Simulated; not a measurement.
# SnGe3O8: the cell at several levels of theory, part 2 of 3

The system is SnGe3O8 in the tetragonal host structure, a generated structure that needn't be the ground state.

Plane waves. Earlier steps stand in the parts before.

## Step 3: Relaxation with r2SCAN

It starts from the cell of step 2.

input.yaml reads:

```yaml
crystal:
  lattice:
    - [3.7678253608, 0.0, 0.0]
    - [0.0, 5.982649794, 0.0]
    - [0.0, 0.0, 6.5249489723]
  atoms:
    - { symbol: Sn, position: [0.5, 0.0, 0.5621178223] }
    - { symbol: Ge, position: [0.0, 0.7468459113, -0.0746225079] }
    - { symbol: O, position: [0.5, 0.7231021777, 0.4053502282] }
    - { symbol: O, position: [0.0, 0.0, 0.0807770446] }
    - { symbol: O, position: [0.0, 0.0, 0.6888010716] }
    - { symbol: O, position: [0.5, 0.7403817441, 0.8270557972] }
    - { symbol: Ge, position: [0.5, 0.5, 0.5870515377] }
    - { symbol: Ge, position: [0.0, 0.2531540887, -0.0746225079] }
    - { symbol: O, position: [0.5, 0.2768978223, 0.4053502282] }
    - { symbol: O, position: [0.0, 0.5, 0.0833171591] }
    - { symbol: O, position: [0.0, 0.5, 0.6823683298] }
    - { symbol: O, position: [0.5, 0.2596182559, 0.8270557972] }
kpoints:
  mp_grid: { grid: [6, 4, 4] }
hamiltonian:
  xc: r2scan
scf:
  occupations: { method: fermi_dirac, width: 0.02 }
relax:
  f_tol: 0.005
  cell: {}
```

Log:

```text
Engine: dft, x86_64-unknown-linux-gnu
Pseudopotentials: kind: paw
Pseudopotential: Sn, paw, valence charge 14, recommended cutoff 500 eV (meta_gga), Sn.paw
Pseudopotential: Ge, paw, valence charge 14, recommended cutoff 500 eV (meta_gga), Ge.paw
Pseudopotential: O, paw, valence charge 6, recommended cutoff 500 eV (meta_gga), O.paw
Functional definition: r2SCAN
  parameter k0 = 0.174
  parameter k1 = 0.065
  parameter a1 = 4.9479
  exchange = r2scan_x(k0 = k0, k1 = k1, a1 = a1)
  correlation = r2scan_c
Crystal: 12 atoms, lattice volume = 147.083 Å³
Basis set: ecut = 500 eV, 3699 PW (Γ), exchange–correlation on 120×180×192 points (64 copies of the dense FFT grid, shifted against one another)
Bands: 64, of which v1, the nominal top of the filled ones, is band 52 counted from 1 (51 counted from 0)
Symmetry: 4 space group operations
Space group: Pmm2 (ITA 25), of the structure as read, at distance tolerance 5.3e-5 Å
k-points: 36 of 96 (time reversal used)
Non-local potential: Sn, projectors of the file, l = 0: 2, l = 1: 2, l = 2: 2, l = 3: 2
Non-local potential: Ge, projectors of the file, l = 0: 2, l = 1: 2, l = 2: 3, l = 3: 1
Non-local potential: O, projectors of the file, l = 0: 2, l = 1: 2, l = 2: 1
PAW form: soft (Blöchl's): semilocal exchange-correlation on the pseudo side does not see the compensation charge
PAW frozen core: Sn, regenerated for the run's functional (the file was generated under x = pbe(κ = 0.804, μ = 0.2195149727645171), c = pbe(β = 0.06672455060314922))
PAW frozen core: Ge, regenerated for the run's functional (the file was generated under x = pbe(κ = 0.804, μ = 0.2195149727645171), c = pbe(β = 0.06672455060314922))
PAW frozen core: O, regenerated for the run's functional (the file was generated under x = pbe(κ = 0.804, μ = 0.2195149727645171), c = pbe(β = 0.06672455060314922))
PAW one-centre angular grid: Sn, 590 points (default); XC on 249 of its mesh's 2787 points in the sphere
PAW one-centre angular grid: Ge, 590 points (default); XC on 160 Gauss nodes
PAW one-centre angular grid: O, 302 points (default); XC on 160 Gauss nodes
Initial density: superposition of atomic densities (neutral atoms: chi_scale 0, normalization atom), corrected by the library's trained network
Initial wavefunctions: pseudopotential atomic-orbital guess
Functional: x = r2scan, c = r2scan; τ floored in thin density (d = 2e-4 eV/Å³)
SCF iter   1: F=—  HF=-23493.825344 eV  |F-HF|=—  |Δ(HF+E_count)|=         —  Δρ=1.09e-2  dr2=1.37e-1  dr2_τ=5.24e-1  ethr=1.77e-3  ⟨swp⟩=6.3  Hψ=9138  notcnv=0  defer=24
preconditioner: auto → Resta (q_TF=auto, 2.575 Å⁻¹)  ε∞=3.1  [insulator: Δε(μ)=2.626 eV  Ē_g=21.636 eV  σ=0.020 eV  W_gap=1.00  n_scr=42 (ndim 8)  ℏωp=31.2 eV  f_vac=0.150  D(μ)=0.00/eV (n_scr^D=0)  ε∞_Penn≈3.1]
SCF iter   2: F=—  HF=-23494.028605 eV  |F-HF|=—  |Δ(HF+E_count)|=   2.03e-1  Δρ=6.02e-3  dr2=3.23e-2  dr2_τ=2.53e-3  ethr=1.31e-4  ⟨swp⟩=2.5  Hψ=4754  notcnv=0  defer=267
SCF iter   3: F=—  HF=-23494.028455 eV  |F-HF|=—  |Δ(HF+E_count)|=   1.50e-4  Δρ=2.11e-3  dr2=4.30e-3  dr2_τ=5.39e-4  ethr=3.10e-5  ⟨swp⟩=2.0  Hψ=2986  notcnv=0  defer=123
automatic band count: iteration 3 solves 60 bands in place of 64: the levels show a gap, and the empty bands left out lie too high to hold charge; the band table lists the bands solved (type scf.n_extra_bands for more)
SCF iter   4: F=—  HF=-23494.028149 eV  |F-HF|=—  |Δ(HF+E_count)|=   3.06e-4  Δρ=7.09e-4  dr2=6.51e-4  dr2_τ=1.31e-4  ethr=4.14e-6  ⟨swp⟩=2.0  Hψ=4074  notcnv=0  defer=123
SCF iter   5: F=—  HF=-23494.028238 eV  |F-HF|=—  |Δ(HF+E_count)|=   8.89e-5  Δρ=2.01e-4  dr2=3.55e-5  dr2_τ=5.19e-6  ethr=6.26e-7  ⟨swp⟩=2.0  Hψ=3129  notcnv=0  defer=123
SCF iter   6: F=—  HF=-23494.028260 eV  |F-HF|=—  |Δ(HF+E_count)|=   2.21e-5  Δρ=7.98e-5  dr2=7.94e-6  dr2_τ=8.29e-7  ethr=3.42e-8  ⟨swp⟩=2.0  Hψ=3790  notcnv=0  defer=123
SCF iter   7: F=—  HF=-23494.028263 eV  |F-HF|=—  |Δ(HF+E_count)|=   3.07e-6  Δρ=2.37e-5  dr2=7.45e-7  dr2_τ=8.45e-8  ethr=7.64e-9  ⟨swp⟩=2.0  Hψ=3483  notcnv=0  defer=123
SCF iter   8: F=—  HF=-23494.028263 eV  |F-HF|=—  |Δ(HF+E_count)|=   1.19e-7  Δρ=1.21e-5  dr2=1.79e-7  dr2_τ=2.41e-8  ethr=9.62e-11  ⟨swp⟩=5.9  Hψ=8938  notcnv=0
SCF iter   9: F=-23494.028263 eV  HF=-23494.028263 eV  |F-HF|=6.82e-9  |Δ(HF+E_count)|=   2.79e-8  Δρ=3.52e-6  dr2=1.96e-8  dr2_τ=1.48e-9  ethr=9.62e-11  ⟨swp⟩=5.0  Hψ=7558  notcnv=0
SCF 1 converged in 9 iterations: F = -23494.028263 eV  dr2 = 1.96e-8
relax step   1: F+E_penalty+E_count = -23494.02826336 eV  Δ(F+E_penalty+E_count) = +0.000e0 eV  max|allowed force component| = 6.773e-1 eV/Å  Δτ_max = 0.0000 Å  P = -7.891 GPa  Ω = 147.083 Å³  (9 SCF iters, dr2 threshold 1.00e-7 eV, accepted)
[... from here on, the SCF cycles and remarks between the steps are left out ...]
relax step   2: F+E_penalty+E_count = -23494.23532173 eV  Δ(F+E_penalty+E_count) = -2.071e-1 eV  max|allowed force component| = 4.906e-1 eV/Å  Δτ_max = 0.0942 Å  P = -2.373 GPa  Ω = 136.923 Å³  energy of the carried Pulay correction = +6.212e-3 eV  (7 SCF iters, dr2 threshold 1.20e-6 eV, accepted)
relax step   3: F+E_penalty+E_count = -23494.28288501 eV  Δ(F+E_penalty+E_count) = -4.756e-2 eV  max|allowed force component| = 3.559e-1 eV/Å  Δτ_max = 0.0841 Å  P = +2.079 GPa  Ω = 129.237 Å³  energy of the carried Pulay correction = +1.122e-2 eV  (7 SCF iters, dr2 threshold 1.20e-6 eV, accepted)
relax step   4: F+E_penalty+E_count = -23494.22254735 eV  Δ(F+E_penalty+E_count) = +6.034e-2 eV  max|allowed force component| = 5.846e-1 eV/Å  Δτ_max = 0.1524 Å  P = -3.358 GPa  Ω = 128.342 Å³  energy of the carried Pulay correction = +1.182e-2 eV  (7 SCF iters, dr2 threshold 1.20e-6 eV, rejected (line search))
relax step   5: F+E_penalty+E_count = -23494.30146926 eV  Δ(F+E_penalty+E_count) = -1.858e-2 eV  max|allowed force component| = 1.822e-1 eV/Å  Δτ_max = 0.0351 Å  P = -1.287 GPa  Ω = 131.239 Å³  energy of the carried Pulay correction = +9.885e-3 eV  (13 SCF iters, accepted)
relax step   6: F+E_penalty+E_count = -23494.30883558 eV  Δ(F+E_penalty+E_count) = -7.366e-3 eV  max|allowed force component| = 9.916e-2 eV/Å  Δτ_max = 0.0373 Å  P = -0.216 GPa  Ω = 129.021 Å³  energy of the carried Pulay correction = +1.136e-2 eV  (6 SCF iters, dr2 threshold 1.20e-6 eV, accepted)
relax step   7: F+E_penalty+E_count = -23494.31221451 eV  Δ(F+E_penalty+E_count) = -3.379e-3 eV  max|allowed force component| = 7.857e-2 eV/Å  Δτ_max = 0.0205 Å  P = +0.129 GPa  Ω = 129.242 Å³  energy of the carried Pulay correction = +1.121e-2 eV  (6 SCF iters, dr2 threshold 1.20e-6 eV, accepted)
relax step   8: F+E_penalty+E_count = -23494.31184960 eV  Δ(F+E_penalty+E_count) = +3.649e-4 eV  max|allowed force component| = 1.332e-1 eV/Å  Δτ_max = 0.0092 Å  P = +0.018 GPa  Ω = 129.510 Å³  energy of the carried Pulay correction = +1.103e-2 eV  (6 SCF iters, dr2 threshold 3.86e-7 eV, rejected (line search))
relax step   9: F+E_penalty+E_count = -23494.31264120 eV  Δ(F+E_penalty+E_count) = -4.267e-4 eV  max|allowed force component| = 1.618e-2 eV/Å  Δτ_max = 0.0045 Å  P = +0.004 GPa  Ω = 129.355 Å³  energy of the carried Pulay correction = +1.114e-2 eV  (10 SCF iters, accepted)
relax step  10: F+E_penalty+E_count = -23494.31261356 eV  Δ(F+E_penalty+E_count) = +2.764e-5 eV  max|allowed force component| = 1.483e-2 eV/Å  Δτ_max = 0.0033 Å  P = +0.026 GPa  Ω = 129.465 Å³  energy of the carried Pulay correction = +1.106e-2 eV  (6 SCF iters, dr2 threshold 1.64e-8 eV, accepted)
relax step  11: F+E_penalty+E_count = -23494.31262253 eV  Δ(F+E_penalty+E_count) = -8.975e-6 eV  max|allowed force component| = 4.775e-3 eV/Å  Δτ_max = 0.0007 Å  P = +0.009 GPa  Ω = 129.473 Å³  energy of the carried Pulay correction = +1.106e-2 eV  (5 SCF iters, dr2 threshold 2.02e-8 eV, accepted)
relax step  12: F+E_penalty+E_count = -23494.30025039 eV  Δ(F+E_penalty+E_count) = +1.237e-2 eV  max|allowed force component| = 3.489e-3 eV/Å  Δτ_max = 0.0000 Å  P = +0.043 GPa  Ω = 129.473 Å³  stress off target by 7.32e-2 GPa  SCF on the basis re-selected at this cell (its energy is not comparable with the rows above)  (7 SCF iters)
relax step  13: F+E_penalty+E_count = -23494.30022637 eV  Δ(F+E_penalty+E_count) = +2.402e-5 eV  max|allowed force component| = 2.362e-3 eV/Å  Δτ_max = 0.0002 Å  P = -0.023 GPa  Ω = 129.512 Å³  energy of the carried Pulay correction = -2.826e-5 eV  (5 SCF iters, dr2 threshold 1.34e-8 eV, accepted)
relax step  14: F+E_penalty+E_count = -23494.30026254 eV  Δ(F+E_penalty+E_count) = -3.617e-5 eV  max|allowed force component| = 2.363e-3 eV/Å  Δτ_max = 0.0000 Å  P = -0.023 GPa  Ω = 129.512 Å³  stress off target by 2.82e-2 GPa  SCF on the basis re-selected at this cell (its energy is not comparable with the rows above)  (4 SCF iters)
basis re-selected at this cell: Δ(F+E_penalty+E_count) = -3.617e-5 eV, ΔP = -0.000 GPa vs the last step (what re-selecting the basis moved, of the pressure what is left beyond the Pulay correction that the steps carried, after the strain that the cell walked since its last selection, with what the two solves' SCF thresholds leave and, on support functions, any second-order correction that the steps lacked; it is no measure of the basis error at this ecutwfc). This SCF's stress stands 2.82e-2 GPa from its target on what of the cell is left free (relax.cell.stress_tol is 5.00e-2 GPa) and its largest allowed force component is 2.36e-3 eV/Å (relax.f_tol is 5.00e-3 eV/Å): within both
SCF converged after 4 iterations
Free energy (F): -23494.300263 eV
Harris-Foulkes:  -23494.300263 eV  (|F-HF|=1.82e-11)
Internal energy: -23494.300263 eV  (E = F + TS)
E sigma→0 (E₀):  -23494.300263 eV
Fermi energy:    9.335233 eV
--- Per-component energies (eV) ---
  E_band       = -555.673970
  E_kinetic    = 1940.373649
  E_local      = -10790.116902  (includes V_loc(G=0)·N_el)
  E_nonlocal   = 1631.276485
  E_hartree    = 4714.317800
  E_xc         = -1163.521075
  E_vxc        = -1146.313198  (∫ρ·V_xc dr)
  E_paw        = -11575.670950  (= ΣΔE_a)
  E_vpaw       = -1690.783065  (= ΣTr[D̂ρ^β])
  E_aug_tail   = 0.008108  (compensation charges beyond the density's cutoff)
  E_vtau       = 71.245031  (kinetic-family band-sum trace: ∫τ·v_τ [+ j·A + Jᵃ·Aᵃ] dr)
  E_ewald      = -8248.189872
  E_core_change = -2.777505  (= ΣΔE_core)
  E_smearing   = -0.000000  (= −TS)
  E_closure    = -0.000000  (closes the sum)
  Σ components = -23494.300263   (vs F -23494.300263, Δ=0.00e0)
--- Forces (eV/Å), atoms counted from 1 ---
  atom   1  Sn     0.00000000     0.00000000     0.00044670
  atom   2  Ge    -0.00000000     0.00049878     0.00004626
  atom   3  O      0.00000000     0.00236278     0.00116904
  atom   4  O     -0.00000000     0.00000000     0.00003469
  atom   5  O      0.00000000     0.00000000    -0.00224279
  atom   6  O      0.00000000     0.00055662     0.00000815
  atom   7  Ge     0.00000000     0.00000000    -0.00067192
  atom   8  Ge    -0.00000000    -0.00049878     0.00004626
  atom   9  O      0.00000000    -0.00236278     0.00116904
  atom  10  O      0.00000000     0.00000000    -0.00036989
  atom  11  O     -0.00000000     0.00000000     0.00036296
  atom  12  O      0.00000000    -0.00055662     0.00000815
  max |Σ_I F_I| component: 6.66e-6 eV/Å
--- Stress (GPa, compression-positive) ---
       -0.023573       0.000000       0.000000
        0.000000      -0.028195       0.000000
        0.000000       0.000000      -0.016817
  P = ⅓ Tr σ = -0.0229 GPa (-0.229 kbar)
--- Band table (eV; the first three rows and the last of 36) ---
  k-point 0: bands = ["-16.7445", "-16.7111", "-16.5912", "-16.4804", "-16.4774", "-16.4607", "-16.4528", "-16.3508", "-16.3297", "-16.3103", "-16.2991", "-16.2911", "-16.0348", "-15.9981", "-15.9717", "-13.5833", "-13.0848", "-13.0374", "-12.6269", "-12.6003", "-12.3992", "-10.8895", "-10.7976", "-10.5193", "-9.8291", "-9.4258", "-8.7639", "-8.7257", "0.3063", "0.9434", "1.3352", "1.6434", "2.6875", "3.1409", "3.2124", "3.5602", "3.8289", "4.2617", "4.6671", "5.3239", "5.4206", "5.8073", "5.8255", "6.3721", "6.5517", "6.9225", "7.0873", "7.1868", "7.3754", "7.4715", "7.8824", "7.9167", "10.5435", "12.7605", "12.7975", "13.3709", "15.6319", "16.6450", "17.8315", "18.8460", "18.9789", "19.0135", "19.8742", "20.3150"]
[... 3 lines left out ...]
--- Relaxed structure (12 steps of the walk, 10 accepted, 2 SCFs on fresh bases) ---
  F+E_penalty+E_count = -23494.30026254 eV   max|allowed force component| = 2.363e-3 eV/Å   (the final SCF, on the basis selected at the relaxed cell)
  cell:  # Å, volume = 129.5117 Å³
    - [3.6407848595498935, 0.0, 0.0]
    - [0.0, 6.005932851043087, 0.0]
    - [0.0, 0.0, 5.92288662843919]
  atoms:
    - { symbol: Sn, position: [0.49999999999999994, 2.1673778588692992e-20, 0.537229122663171] }
    - { symbol: Ge, position: [1.0049985795108251e-35, 0.7473931893559107, -0.055231638449003556] }
    - { symbol: O, position: [0.49999999999999994, 0.7223114190419737, 0.37712240736348907] }
    - { symbol: O, position: [1.0049985795108251e-35, 2.1673778588692992e-20, 0.11207843350869796] }
    - { symbol: O, position: [1.0049985795108251e-35, 2.1673778588692992e-20, 0.6853527895759395] }
    - { symbol: O, position: [0.49999999999999994, 0.740882265979677, 0.8358445489270844] }
    - { symbol: Ge, position: [0.49999999999999994, 0.49999999999999994, 0.5707804610027579] }
    - { symbol: Ge, position: [1.0049985795108251e-35, 0.252606810644089, -0.055231638449003556] }
    - { symbol: O, position: [0.49999999999999994, 0.2776885809580262, 0.37712240736348907] }
    - { symbol: O, position: [1.0049985795108251e-35, 0.49999999999999994, 0.10687826330843601] }
    - { symbol: O, position: [1.0049985795108251e-35, 0.49999999999999994, 0.6722102943578575] }
    - { symbol: O, position: [0.49999999999999994, 0.25911773402032273, 0.8358445489270844] }
```

Run time: 46 s. Hardware: 1 × NVIDIA H100 80GB HBM3 with 2 threads of AMD EPYC 7R13 (Zen 3), shared host; peak host memory 1.1 GiB.

Step by step:

| step | energy change (meV/atom) | largest force (eV/Å) | pressure (GPa) | volume (Å³/atom) |
| --- | --- | --- | --- | --- |
| 1 | 0.0 | 0.6773 | -7.89 | 12.257 |
| 2 | -17.3 | 0.4906 | -2.37 | 11.410 |
| 3 | -21.2 | 0.3559 | 2.08 | 10.770 |
| 4* | -16.2 | 0.5846 | -3.36 | 10.695 |
| 5 | -22.8 | 0.1822 | -1.29 | 10.937 |
| 6 | -23.4 | 0.0992 | -0.22 | 10.752 |
| 7 | -23.7 | 0.0786 | 0.13 | 10.770 |
| 8* | -23.6 | 0.1332 | 0.02 | 10.792 |
| 9 | -23.7 | 0.0162 | 0.00 | 10.780 |
| 10 | -23.7 | 0.0148 | 0.03 | 10.789 |
| 11 | -23.7 | 0.0048 | 0.01 | 10.789 |
| 12 | -22.7 | 0.0035 | 0.04 | 10.789 |
| 13 | -22.7 | 0.0024 | -0.02 | 10.793 |
| 14 | -22.7 | 0.0024 | -0.02 | 10.793 |

A star marks a trial step that the optimiser took back.

Step 12 solves the same cell on a plane-wave basis chosen anew, so the energy can jump there without a move.

The table lists every geometry solved, with passes on a fresh basis, whose energies don't compare exactly with the rows above.

Edges and angles are those of the input's own cell, so that the axes keep their names.

```
                       before   after    change
                a (Å)   3.768   3.641   -3.37 %
                b (Å)   5.983   6.006   +0.39 %
                c (Å)   6.525   5.923   -9.23 %
                α (°)  90.000  90.000   +0.00 %
                β (°)  90.000  90.000   +0.00 %
                γ (°)  90.000  90.000   +0.00 %
     volume (Å³/atom)  12.257  10.793  -11.95 %
shortest distance (Å)   1.785   1.760   -1.40 %
          space group    Pmm2    Pmm2      same
```

(Continued in part 3 of 3.)
